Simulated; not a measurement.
# BaMn2Bi2: levels of theory, part 2 of 2

The task, for BaMn2Bi2: compare levels of theory.

DFT LDA, scalar-relativistic, plane waves, PAW, and further levels as typed in the inputs. The steps go on from the part before.

**4. Single point: PBEsol+U (U: Mn 2 eV)**

Input file input.yaml:

```yaml
crystal:
  lattice:
    - [-2.2451, 2.2451, 7.3435]
    - [2.2451, -2.2451, 7.3435]
    - [2.2451, 2.2451, -7.3435]
  atoms:
    - { symbol: Ba, position: [0.0, 0.0, 0.0] }
    - { symbol: Mn, position: [0.75, 0.25, 0.5], spin: 4.0 }
    - { symbol: Mn, position: [0.25, 0.75, 0.5], spin: -4.0 }
    - { symbol: Bi, position: [0.3692, 0.3692, 0.0] }
    - { symbol: Bi, position: [0.6308, 0.6308, 0.0] }
magnetization:
  spin_polarized: true
scf:
  occupations: { method: gaussian, width: 0.01 }
output:
  forces: true
  stress: true
  populations: true
hamiltonian:
  hubbard: { sites: [{ species: Mn, l: d, u_eff: 2.0 }] }
  xc: pbesol
kpoints:
  mp_grid: { grid: [10, 10, 10] }
```

Command:

```console
$ dft run input.yaml --threads 2 --pin off --max-ram 6144MiB --backend cpu --events-out ev --progress --plain --runs-dir out
```

Log, cut to the lines that bear on the results:

```text
[...]
SCF converged after 15 iterations
Magnetization: 0.0000 μB (35.0000 up, 35.0000 down)
Absolute magnetization: 9.3270 μB (∫|ρ↑−ρ↓|, with the PAW one-centre terms)
Spin contamination: 4.7629 ħ² per cell (⟨S²⟩ above its minimum at these occupations)
Per-site moments (μB) at R_I (Å): [(-1.2399136795553438e-6, 1.5307817758294038), (4.275049273201461, 1.1743861877836037), (-4.275042694237429, 1.1743861877836037), (-2.2623520056667276e-6, 1.174386187783604), (-2.262352005761066e-6, 1.1743861877836037)]
Free energy (F): -38083.400679 eV
[...]
E sigma→0 (E₀):  -38083.400679 eV
Fermi energy:    10.308761 eV
[...]
--- Forces (eV/Å), atoms counted from 1 ---
  atom   1  Ba    -0.00000000    -0.00000000    -0.00000000
  atom   2  Mn    -0.00000000    -0.00000000     0.00000000
  atom   3  Mn     0.00000000     0.00000000     0.00000000
  atom   4  Bi    -0.00000000    -0.00000000     0.04442166
  atom   5  Bi     0.00000000     0.00000000    -0.04442166
[...]
--- Stress (GPa, compression-positive) ---
       -0.670225       0.000000       0.000000
        0.000000      -0.670225      -0.000000
        0.000000      -0.000000      -0.910457
  P = ⅓ Tr σ = -0.7503 GPa (-7.503 kbar)
--- Band table (eV; the first three rows and the last of 204) ---
[...]
Occupation matrices written to <dir>
--- Löwdin populations: 5 sites ---
  site symbol       q [e]    m [muB]
     0     Ba      8.3845    -0.0000
     1     Mn     14.1377     4.4811
     2     Mn     14.1378    -4.4811
     3     Bi     16.3144    -0.0000
     4     Bi     16.3144    -0.0000
  spilling = 0.010160 (of n_electrons = 70.000000)
```

Run time: 3 min. Hardware: 2 threads of Arm Neoverse V1, shared host; peak memory 1.4 GiB.

By site:

```
atom  moment in the atom's sphere (μB)  Löwdin electrons
 Ba1                              0.00              8.38
 Mn2                              4.28             14.14
 Mn3                             -4.28             14.14
 Bi4                              0.00             16.31
 Bi5                              0.00             16.31
```

The Löwdin counts miss 0.71 of the 70 electrons, which the atomic orbitals do not span, so they are no charges.

**5. Single point: PBEsol+U (U: Mn 5 eV)**

Edit input.yaml of step 4 so:

```diff
@@ -19,4 +19,8 @@
   populations: true
+  write_density: true
+  write_potential: true
+  elf: true
+  volumetric_format: npy
 hamiltonian:
-  hubbard: { sites: [{ species: Mn, l: d, u_eff: 2.0 }] }
+  hubbard: { sites: [{ species: Mn, l: d, u_eff: 5.0 }] }
   xc: pbesol
```

Command:

```console
$ dft run input.yaml --threads 2 --pin off --max-ram 6144MiB --backend cpu --events-out ev --progress --plain --runs-dir out
```

Log:

```text
Warning: RAYON_NUM_THREADS=2 ignored (pool sized by the plan → 2); use --threads N
basis.fft_grid_basis auto: the FFT boxes are laid along the combinations [[1, -1, 0], [0, 1, 0], [1, 0, 1]] of the cell's own vectors, 6.350, 8.000 and 4.490 Å long. The dense box has 45×54×32 points. Along the cell's own vectors, as sized, it would have 54×54×54, 2.02 times as many. Of the 8 symmetry operations that the crystal satisfies within crystal.symmetry.tolerance (time reversal apart; of a slab, those that keep its plane) the dense box along the cell's own vectors carries 8, and the one as laid loses 7 of those. basis.fft_grid_basis: typed keeps the cell's own vectors: state it where this run's energies or levels are differenced outside the engine with another run's, or held beside a run that keeps those vectors. Those combinations have planes normal to reciprocal vector 3, as the cell's own vectors have. Each planar average written beside output.write_density, output.write_potential has a row for each plane of the box: 32. The volumetric files lie along those combinations, not along the cell's own vectors: a cube or XSF file states them, and fields.json those of NumPy files.
Ba: projections on atomic orbitals take those of the free atom [Kr 4d10] 5s2 5p6 6s2, of charge +0.00 (hamiltonian.pseudopotentials.projection_atoms); the dataset's partial waves leave at most 9.7e-6 of an orbital's norm unspanned inside its sphere
Mn: projections on atomic orbitals take those of the free atom [Ne] 3s2 3p6 3d5 4s2, of charge +0.00 (hamiltonian.pseudopotentials.projection_atoms); the dataset's partial waves leave at most 9.0e-7 of an orbital's norm unspanned inside its sphere
Bi: projections on atomic orbitals take those of the free atom [Xe 4f14] 5d10 6s2 6p3, of charge +0.00 (hamiltonian.pseudopotentials.projection_atoms); the dataset's partial waves leave at most 4.7e-5 of an orbital's norm unspanned inside its sphere
[... 6 set-up lines as earlier in the session ...]
  exchange = pbesol_x
  correlation = pbesol_c
Crystal: 5 atoms, lattice volume = 148.059 Å³
Basis set: ecut = 420 eV, 2921 PW (Γ), FFT grids on a1−a2, a2, a1+a3, exchange–correlation on 90×108×64 points (8 copies of the dense FFT grid, shifted against one another)
Bands: 47, of which v1, the nominal top of the filled ones, is band 35 counted from 1 (34 counted from 0)
[... 2 set-up lines as earlier in the session ...]
Magnetic group: BNS 139.538 (UNI 1198), of the structure as read, at distance tolerance 5.3e-5 Å
k-points: 102 of 1000 (time reversal used)
[... 11 set-up lines as earlier in the session ...]
Starting moments: Σ|m| = 8 μB on 2 of 5 sites
Starting magnetic order: antiferromagnet; an inversion exchanges its spin sublattices: spin-degenerate at every k-point
[... 1 set-up line as earlier in the session ...]
Functional: x = pbesol(κ = 0.804, μ = 0.12345679012345678), c = pbesol(β = 0.046)
SCF iter   1: F=—  HF=-38082.047287 eV  |F-HF|=—  |Δ(HF+E_count)|=         —  Δρ=3.44e-2 (↑3.44e-2 ↓3.44e-2)  dr2=3.87e0  dr2_m=1.14e0  M=-0.000 μB ∫|m|=9.393 μB  β_m=1.00  ethr=3.10e-3  ⟨swp⟩=7.4  Hψ=42465  notcnv=0  defer=301
preconditioner: auto → Resta (q_TF=auto, 2.408 Å⁻¹)  ε∞=3.4  [insulator: Δε(μ)=0.014 eV  Ē_g=14.269 eV  σ=0.010 eV  W_gap=0.52  n_scr=32 (ndim 8)  ℏωp=22.0 eV  f_vac=0.000  D(μ)=2.82/eV (n_scr^D=12)  ε∞_Penn≈3.4]
spin=Collinear: Resta preconditioning applied to the charge; magnetization (m = ρ↑ − ρ↓) channel mixes plain (no charge-response kernel on spin).
SCF iter   2: F=—  HF=-38081.522988 eV  |F-HF|=—  |Δ(HF+E_count)|=   5.24e-1  Δρ=9.83e-3 (↑9.83e-3 ↓9.83e-3)  dr2=1.15e0  dr2_m=1.07e-2  M=-0.000 μB ∫|m|=9.674 μB  β_m=1.00  ethr=3.10e-3  ⟨swp⟩=3.0  Hψ=16408  notcnv=0  defer=946
SCF iter   3: F=—  HF=-38081.680748 eV  |F-HF|=—  |Δ(HF+E_count)|=   1.58e-1  Δρ=3.84e-3 (↑3.84e-3 ↓3.84e-3)  dr2=9.51e-2  dr2_m=3.53e-4  M=0.000 μB ∫|m|=9.739 μB  β_m=1.00  ethr=1.64e-3  ⟨swp⟩=4.7  Hψ=17066  notcnv=0  defer=946
SCF iter   4: F=—  HF=-38081.908357 eV  |F-HF|=—  |Δ(HF+E_count)|=   2.28e-1  Δρ=2.64e-3 (↑2.64e-3 ↓2.64e-3)  dr2=4.20e-2  dr2_m=4.98e-4  M=0.000 μB ∫|m|=9.780 μB  β_m=1.00  ethr=1.36e-4  ⟨swp⟩=3.2  Hψ=20007  notcnv=0  defer=944
SCF iter   5: F=—  HF=-38082.014252 eV  |F-HF|=—  |Δ(HF+E_count)|=   1.06e-1  Δρ=8.63e-4 (↑8.61e-4 ↓8.63e-4)  dr2=4.65e-3  dr2_m=3.46e-4  M=0.000 μB ∫|m|=9.809 μB  β_m=1.00  ethr=6.00e-5  ⟨swp⟩=3.1  Hψ=15626  notcnv=0  defer=938
SCF iter   6: F=—  HF=-38082.070191 eV  |F-HF|=—  |Δ(HF+E_count)|=   5.59e-2  Δρ=3.72e-4 (↑3.72e-4 ↓3.72e-4)  dr2=9.88e-4  dr2_m=8.93e-5  M=0.000 μB ∫|m|=9.822 μB  β_m=1.00  ethr=6.64e-6  ⟨swp⟩=3.1  Hψ=15869  notcnv=0  defer=938
SCF iter   7: F=—  HF=-38082.099967 eV  |F-HF|=—  |Δ(HF+E_count)|=   2.98e-2  Δρ=1.92e-4 (↑1.92e-4 ↓1.91e-4)  dr2=6.37e-5  dr2_m=2.67e-5  M=0.000 μB ∫|m|=9.829 μB  β_m=0.30  ethr=1.41e-6  ⟨swp⟩=3.0  Hψ=18014  notcnv=0  defer=938
Mixer restart at iter 7: flushing history
spin-set hold released at iteration 7 (site moments contracting): the magnetisation degrees of freedom join the quasi-Newton model from the next iteration; the mixer history was flushed
SCF iter   8: F=—  HF=-38082.116100 eV  |F-HF|=—  |Δ(HF+E_count)|=   1.61e-2  Δρ=2.62e-4 (↑2.62e-4 ↓2.62e-4)  dr2=8.04e-5  dr2_m=7.91e-5  M=0.000 μB ∫|m|=9.834 μB  β_m=0.65  ethr=9.10e-8  ⟨swp⟩=3.0  Hψ=22729  notcnv=0  defer=938
SCF iter   9: F=—  HF=-38082.132280 eV  |F-HF|=—  |Δ(HF+E_count)|=   1.62e-2  Δρ=2.01e-4 (↑2.01e-4 ↓2.00e-4)  dr2=3.14e-5  dr2_m=4.90e-5  M=0.000 μB ∫|m|=9.846 μB  β_m=0.76  ethr=9.10e-8  ⟨swp⟩=3.4  Hψ=21742  notcnv=0  defer=938
SCF iter  10: F=—  HF=-38082.132298 eV  |F-HF|=—  |Δ(HF+E_count)|=   1.84e-5  Δρ=8.03e-5 (↑8.00e-5 ↓8.03e-5)  dr2=5.05e-5  dr2_m=1.98e-6  M=0.000 μB ∫|m|=9.848 μB  β_m=0.71  ethr=4.48e-8  ⟨swp⟩=2.0  Hψ=19652  notcnv=0  defer=960
SCF iter  11: F=—  HF=-38082.132291 eV  |F-HF|=—  |Δ(HF+E_count)|=   7.66e-6  Δρ=2.89e-5 (↑2.89e-5 ↓2.85e-5)  dr2=1.51e-6  dr2_m=5.73e-7  M=0.000 μB ∫|m|=9.847 μB  β_m=0.65  ethr=4.48e-8  ⟨swp⟩=2.0  Hψ=16915  notcnv=0  defer=960
iter 12 met the thresholds in force, and the SCF goes on: an eigenvalue changes by 0.07 meV, over its tolerance of 0.06 meV (output.eigenvalues, Limitations)
SCF iter  12: F=-38082.132290 eV  HF=-38082.132290 eV  |F-HF|=9.47e-9  |Δ(HF+E_count)|=   2.86e-7  Δρ=2.47e-6 (↑2.47e-6 ↓2.47e-6)  dr2=4.46e-8  dr2_m=1.40e-9  M=0.000 μB ∫|m|=9.848 μB  β_m=0.67  ethr=1.43e-10  ⟨swp⟩=18.6  Hψ=92494  notcnv=0
SCF iter  13: F=-38082.132290 eV  HF=-38082.132290 eV  |F-HF|=6.61e-9  |Δ(HF+E_count)|=   1.42e-8  Δρ=1.34e-6 (↑1.34e-6 ↓1.33e-6)  dr2=1.03e-8  dr2_m=2.19e-10  M=0.000 μB ∫|m|=9.848 μB  ethr=6.37e-11  ⟨swp⟩=7.1  Hψ=57025  notcnv=0
SCF 1 converged in 13 iterations: F = -38082.132290 eV  dr2 = 1.03e-8
SCF converged after 13 iterations
an eigenvalue changed by more than its tolerance at an iteration that met the thresholds in force, so the SCF went on 1 time: the last check found none over its tolerance
Magnetization: 0.0000 μB (35.0000 up, 35.0000 down)
Absolute magnetization: 9.8523 μB (∫|ρ↑−ρ↓|, with the PAW one-centre terms)
Spin contamination: 4.9693 ħ² per cell (⟨S²⟩ above its minimum at these occupations)
Per-site moments (μB) at R_I (Å): [(1.5841445588374331e-9, 1.5307817758294038), (4.535798701463321, 1.1743861877836037), (-4.535798709383471, 1.1743861877836037), (8.620300523984986e-9, 1.174386187783604), (8.620300834264784e-9, 1.1743861877836037)]
Free energy (F): -38082.132290 eV
Harris-Foulkes:  -38082.132290 eV  (|F-HF|=6.61e-9)
Internal energy: -38082.132290 eV  (E = F + TS)
E sigma→0 (E₀):  -38082.132290 eV
Fermi energy:    10.530797 eV
--- Per-component energies (eV) ---
  E_band       = -902.869747
  E_kinetic    = 1371.718540
  E_local      = -9478.852126  (includes V_loc(G=0)·N_el)
  E_nonlocal   = 1682.256997
  E_hartree    = 3736.042315
  E_xc         = -686.557812
  E_vxc        = -705.795587  (∫ρ·V_xc dr)
  E_hubbard    = 1.624150  (on-site DFT+U / exact-exchange correction)
  E_vhub       = -23.149415  (the Hubbard potential's part of the band-sum identity)
  E_paw        = -28711.445906  (= ΣΔE_a)
  E_vpaw       = -1221.130058  (= ΣTr[D̂ρ^β])
  E_aug_tail   = -0.000965  (compensation charges beyond the density's cutoff)
  E_ewald      = -5997.587721
  E_core_change = 0.670238  (= ΣΔE_core)
  E_smearing   = -0.000000  (= −TS)
  E_closure    = -0.000000  (closes the sum)
  Σ components = -38082.132290   (vs F -38082.132290, Δ=0.00e0)
--- Forces (eV/Å), atoms counted from 1 ---
  atom   1  Ba    -0.00000000    -0.00000000     0.00000000
  atom   2  Mn    -0.00000000    -0.00000000     0.00000000
  atom   3  Mn     0.00000000     0.00000000     0.00000000
  atom   4  Bi    -0.00000000    -0.00000000     0.62334702
  atom   5  Bi     0.00000000     0.00000000    -0.62334702
  max |Σ_I F_I| component: 2.07e-25 eV/Å
--- Stress (GPa, compression-positive) ---
        1.956836       0.000000       0.000000
        0.000000       1.956836      -0.000000
        0.000000      -0.000000       1.923864
  P = ⅓ Tr σ = 1.9458 GPa (19.458 kbar)
--- Band table (eV; the first three rows and the last of 204) ---
  k-point 0 ↑: bands = ["-72.3124", "-67.5369", "-41.1691", "-41.1640", "-41.1640", "-36.4653", "-36.4653", "-36.4640", "-18.1358", "-11.7346", "-11.7346", "-11.7271", "-11.7271", "-11.7229", "-11.7192", "-11.7112", "-11.6919", "-11.6880", "-11.6836", "-3.4354", "-3.2288", "-3.2288", "-1.1416", "-0.1238", "3.6540", "3.7509", "3.7509", "3.8471", "3.8503", "5.7889", "8.6677", "8.6677", "10.0150", "10.0150", "10.4368", "10.7301", "11.1582", "11.7606", "11.9976", "12.7068", "13.1257", "13.2809", "13.2809", "13.9335", "14.0092", "14.0405", "14.0405"]
  k-point 1 ↑: bands = ["-72.3125", "-67.5369", "-41.1690", "-41.1640", "-41.1639", "-36.4654", "-36.4653", "-36.4640", "-18.1332", "-11.7351", "-11.7347", "-11.7276", "-11.7269", "-11.7212", "-11.7176", "-11.7101", "-11.6925", "-11.6888", "-11.6827", "-3.4154", "-3.2820", "-3.2512", "-1.0249", "-0.1390", "3.6798", "3.7284", "3.7478", "3.8306", "3.9157", "5.8854", "8.2707", "8.5219", "9.2008", "9.5212", "10.3790", "11.2538", "11.8688", "12.1622", "12.2914", "12.6134", "12.8394", "13.2642", "13.4707", "13.6845", "13.7142", "14.2657", "14.4888"]
  k-point 2 ↑: bands = ["-72.3125", "-67.5368", "-41.1690", "-41.1640", "-41.1638", "-36.4657", "-36.4654", "-36.4640", "-18.1263", "-11.7370", "-11.7351", "-11.7289", "-11.7265", "-11.7173", "-11.7135", "-11.7071", "-11.6937", "-11.6909", "-11.6804", "-3.3826", "-3.3674", "-3.3094", "-0.7630", "-0.1592", "3.7255", "3.7315", "3.7380", "3.8074", "4.0211", "6.0349", "7.5639", "8.1469", "8.4380", "8.9143", "10.3078", "11.8875", "11.9415", "12.2692", "12.5247", "12.7631", "12.8955", "12.9858", "13.4565", "13.5603", "13.7306", "14.6218", "14.9082"]
  k-point 101 ↓: bands = ["-72.3125", "-67.5369", "-41.1691", "-41.1640", "-41.1640", "-36.4653", "-36.4653", "-36.4640", "-18.1358", "-11.7371", "-11.7371", "-11.7245", "-11.7245", "-11.7226", "-11.7222", "-11.7081", "-11.6910", "-11.6890", "-11.6839", "-3.4641", "-3.2287", "-3.2287", "-0.6902", "-0.6258", "3.7073", "3.7105", "3.7444", "3.7444", "3.8471", "7.1448", "7.9189", "8.7848", "8.7848", "9.8835", "9.8835", "10.6257", "10.7829", "12.6091", "12.7103", "13.1853", "13.1853", "13.3109", "13.4292", "13.8678", "13.9971", "14.4482", "14.6689"]
Occupation matrices written to <dir>
--- Löwdin populations: 5 sites ---
  site symbol       q [e]    m [muB]
     0     Ba      8.3819    -0.0000
     1     Mn     13.9985     4.7431
     2     Mn     13.9985    -4.7431
     3     Bi     16.4408     0.0000
     4     Bi     16.4408     0.0000
  spilling = 0.010563 (of n_electrons = 70.000000)
```

It took 3.5 min on 2 threads of Arm Neoverse V1, shared host; peak memory 1.4 GiB.

By site:

```
atom  moment in the atom's sphere (μB)  Löwdin electrons
 Ba1                              0.00              8.38
 Mn2                              4.54             14.00
 Mn3                             -4.54             14.00
 Bi4                              0.00             16.44
 Bi5                              0.00             16.44
```

The Löwdin counts miss 0.74 of the 70 electrons, which the atomic orbitals do not span, so they are no charges.

The maps below are laid out on this run's own conventional cell (a, b, c = 4.490, 4.490, 14.687 Å).

Density in a lattice plane of the grid's cell (edges 4.49 and 14.69 Å, at 0.000 of the third edge), which holds Ba and Mn and Bi.

Ten even steps from '0' (0.02 e/Å³) to '9' (26.41 e/Å³):
```
00000000
00000000
00000000
00000000
00019100
00000000
21000001
10000000
00000000
00000000
00000000
10000000
21000001
00000000
00019100
00000000
00000000
00000000
00000000
00000000
```
Columns run along the first of these edges and rows up along the second, over one cell in 8 and 20 even steps from the bottom left corner. Atoms in the plane (fractional): Ba at (0.00, 0.00), Mn at (0.50, 0.75), Mn at (0.50, 0.25), Bi at (0.00, 0.37), Bi at (0.00, 0.63).

ELF in the same plane.

Ten even steps from ' ' (0.02) to '@' (0.89):
```
@@@@==      ==@@
::..  ......  ..
    ..::::::..  
......::==::....
----..**@@**..--
======..==..====
  ::====::====::
..--++==..==++--
++++++::  ::++++
......      ....
++++++::  ::++++
..--++==..==++--
  ::====::====::
======..==..====
----..**@@**..--
......::==::....
    ..::::::..  
::..  ......  ..
@@@@==      ==@@
  **%%      %%**
```
Columns run along the first of these edges and rows up along the second, over one cell in 8 and 20 even steps from the bottom left corner. Atoms in the plane (fractional): Ba at (0.00, 0.00), Mn at (0.50, 0.75), Mn at (0.50, 0.25), Bi at (0.00, 0.37), Bi at (0.00, 0.63).

Both are smooth fields of the valence electrons: close to the nuclei they are not physical.

Spin density (up less down) in a lattice plane of the grid's cell (edges 4.49 and 14.69 Å, at 0.000 of the third edge), which holds Ba and Mn and Bi.

Values in e/Å³, 12 rows by 6 columns:
```
 0.00  0.00  0.00  0.00  0.00  0.00
 0.00  0.01  0.03  0.07  0.03  0.01
 0.00  0.02  0.61  8.40  0.61  0.02
 0.00 -0.01  0.02  0.07  0.02 -0.01
 0.00 -0.01 -0.01  0.00 -0.01 -0.01
 0.00  0.00  0.00  0.00  0.00  0.00
 0.00  0.01  0.01  0.00  0.01  0.01
 0.00  0.01 -0.02 -0.07 -0.02  0.01
 0.00 -0.02 -0.61 -8.40 -0.61 -0.02
 0.00 -0.01 -0.03 -0.07 -0.03 -0.01
 0.00  0.00  0.00  0.00  0.00  0.00
 0.00  0.00  0.00  0.00  0.00  0.00
```
Columns run along the first of these edges and rows up along the second, over one cell in 6 and 12 even steps from the bottom left corner. Atoms in the plane (fractional): Ba at (0.00, 0.00), Mn at (0.50, 0.75), Mn at (0.50, 0.25), Bi at (0.00, 0.37), Bi at (0.00, 0.63).

The highest ELF values outside the cores: 0.57 beside Bi, off the lines to its neighbours, 1.4 Å from Bi.

**6. Summary of results**

The summary covers parts 1 to 2.

```
step                  level  volume (Å³/atom)  pressure (GPa)  energy (eV)  gap on the mesh (eV)  moment (μB/cell)  largest site moment (μB)     time
   2                    LDA             29.61            -5.4   -37633.680                  0.11              0.00                      3.85    3 min
   3                 PBEsol             29.61            -3.3   -38084.707                  0.14              0.00                      3.95  2.5 min
   4  PBEsol+U (U: Mn 2 eV)             29.61            -0.8   -38083.401                  0.25              0.00                      4.28    3 min
   5  PBEsol+U (U: Mn 5 eV)             29.61             1.9   -38082.132                  0.19              0.00                      4.54  3.5 min
```

Totals of different systems or levels have different zeros; only balanced differences at one level mean anything.

**Reading.** The gap on the mesh runs from 0.11 eV with LDA to 0.25 eV with PBEsol+U (U: Mn 2 eV). Other magnetic orders or occupations could lie lower; they were not searched in full. These runs have no spin-orbit coupling; with Bi it would split and shift bands.
